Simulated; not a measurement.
**SVWN5/def2-SVP (core potential) run of CH3ClFIn (SMILES [CH3][In]([F])[Cl])**

What is the vertical ionisation energy of CH3ClFIn at SVWN5/def2-SVP (core potential)? 

Program for the calculation: unnamed code.

118 further runs of the same task are left out: 1 that didn't finish, 117 set aside as unsound or not needed. Runs told in other sessions of the task aren't counted.

**1. The molecule**

CH3ClFIn has 7 atoms, charge 0, and is taken as a singlet. SMILES: `[CH3][In]([F])[Cl]`. The shape is that of a PBE0-D4/def2-TZVP optimisation.

Bond lengths: C1–In2 2.122 Å, In2–F3 1.947 Å, In2–Cl4 2.316 Å, C1–H5 1.089 Å, C1–H6 1.090 Å, C1–H7 1.088 Å. Angles: C1–In2–F3 121.8°, C1–In2–Cl4 129.4°, F3–In2–Cl4 108.8°, In2–C1–H5 109.1°, In2–C1–H6 108.9°, In2–C1–H7 109.1°, H5–C1–H6 109.2°, H5–C1–H7 110.4°, H6–C1–H7 110.2°.

**2. The energy at SVWN5/def2-SVP (core potential)**

Input file in.yaml:

```yaml
crystal:
  periodic: [false, false, false]
  atoms:
    - {symbol: C, position_ang: [-0.390800, 0.951400, 0.427300]}
    - {symbol: In, position_ang: [0.391000, -0.846100, -0.384300]}
    - {symbol: F, position_ang: [2.306000, -1.125500, -0.600500]}
    - {symbol: Cl, position_ang: [-0.728400, -2.728700, -1.135500]}
    - {symbol: H, position_ang: [-1.112900, 1.373000, -0.270800]}
    - {symbol: H, position_ang: [-0.891300, 0.725700, 1.368500]}
    - {symbol: H, position_ang: [0.426300, 1.650400, 0.595200]}
basis:
  gaussian:
    orbitals: def2-SVP
hamiltonian:
  xc: {name: SVWN5}
accuracy: high
output: {orbitals: {seedname: orbitals}}
```

Started as:

```sh
$ dft run in.yaml --threads 1 --pin off --max-ram 3480MiB --events-out events.jsonl --progress --plain --runs-dir runs
```

What it wrote:

```text
Warning: RAYON_NUM_THREADS=1 ignored (pool sized by the plan → 1); use --threads N
Functional definition: SVWN5
  name "SVWN5"
  exchange = slater_x
  correlation = vwn5_c
1981 factors; integrals over basis functions are off by at most 3.3e-9 eV
mean field evaluation 1: about -21406.6857 eV, gradient 7.0e1 eV
mean field evaluation 2: about -21352.5238 eV, gradient 1.7e2 eV
mean field evaluation 4: about -21417.4282 eV, gradient 1.5e1 eV
mean field evaluation 8: about -21417.8741 eV, gradient 5.8e-1 eV
mean field evaluation 16: about -21417.8701 eV, gradient 1.0e-4 eV
mean field -21417.87013814 eV, -787.0922100228 hartree, gradient 4.4e-8 eV, S^2 0.000000; 0 other end points of the search recorded, 0 dependent functions left out
reference -21417.87014261 eV, -787.0922101872 hartree; 28, 28 occupied and 59, 59 virtual orbitals, 1981 factors
Total energy: -21417.87014261 eV, -787.0922101872 hartree
```

Run time: 4.2 s. Hardware: 1 thread of Arm Neoverse V2, shared host; peak memory 0.22 GiB.

**3. The doublet cation at the same level**

Input file job.yaml:

```yaml
crystal:
  periodic: [false, false, false]
  atoms:
    - {symbol: C, position_ang: [-0.390800, 0.951400, 0.427300]}
    - {symbol: In, position_ang: [0.391000, -0.846100, -0.384300]}
    - {symbol: F, position_ang: [2.306000, -1.125500, -0.600500]}
    - {symbol: Cl, position_ang: [-0.728400, -2.728700, -1.135500]}
    - {symbol: H, position_ang: [-1.112900, 1.373000, -0.270800]}
    - {symbol: H, position_ang: [-0.891300, 0.725700, 1.368500]}
    - {symbol: H, position_ang: [0.426300, 1.650400, 0.595200]}
basis:
  gaussian:
    orbitals: def2-SVP
total_charge: 1
magnetization:
  spin_polarized: true
  initial_magnetization: 1
hamiltonian:
  xc: {name: SVWN5}
accuracy: high
output: {orbitals: {seedname: orbitals}}
```

Started as:

```sh
$ dft run job.yaml --threads 1 --pin off --max-ram 3480MiB --events-out events.jsonl --progress --plain --runs-dir runs
```

What it wrote:

```text
Warning: RAYON_NUM_THREADS=1 ignored (pool sized by the plan → 1); use --threads N
[... 4 set-up lines as earlier in the session ...]
1981 factors; integrals over basis functions are off by at most 3.3e-9 eV
mean field evaluation 1: about -21384.5633 eV, gradient 7.0e1 eV
mean field evaluation 2: about -21125.4680 eV, gradient 1.9e2 eV
mean field evaluation 4: about -21400.3930 eV, gradient 2.9e1 eV
mean field evaluation 8: about -21407.0418 eV, gradient 6.0e0 eV
mean field evaluation 16: about -21407.3390 eV, gradient 2.4e-2 eV
mean field evaluation 32: about -21405.8426 eV, gradient 1.0e1 eV
mean field evaluation 64: about -21406.9906 eV, gradient 6.4e-1 eV
mean field -21407.33900150 eV, -786.7051978896 hartree, gradient 2.2e-8 eV, S^2 0.751801; 10 other end points of the search recorded, 0 dependent functions left out
reference -21407.33900610 eV, -786.7051980587 hartree; 28, 27 occupied and 59, 60 virtual orbitals, 1981 factors
Total energy: -21407.33900610 eV, -786.7051980587 hartree
```

Wall time 11 s (1 thread of Arm Neoverse V2, shared host); peak memory 0.26 GiB.

**4. Results**

At SVWN5/def2-SVP (core potential):

```
                                          quantity          value
                    singlet CH3ClFIn: total energy  -787.09221 Eh
                     singlet CH3ClFIn: HOMO energy       -7.28 eV
                     singlet CH3ClFIn: LUMO energy       -2.54 eV
                   singlet CH3ClFIn: HOMO–LUMO gap        4.74 eV
                      doublet cation: total energy  -786.70520 Eh
doublet cation: HOMO energy (highest over α and β)      -13.90 eV
 doublet cation: LUMO energy (lowest over α and β)      -13.69 eV
                              doublet cation: ⟨S²⟩          0.752
vertical ionisation energy (to the doublet cation)      10.531 eV
```

In words: The vertical ionisation energy comes to 10.53 eV (243 kcal/mol). −ε(HOMO) before ionisation, 7.28 eV, is 3.25 eV below this ionisation energy.
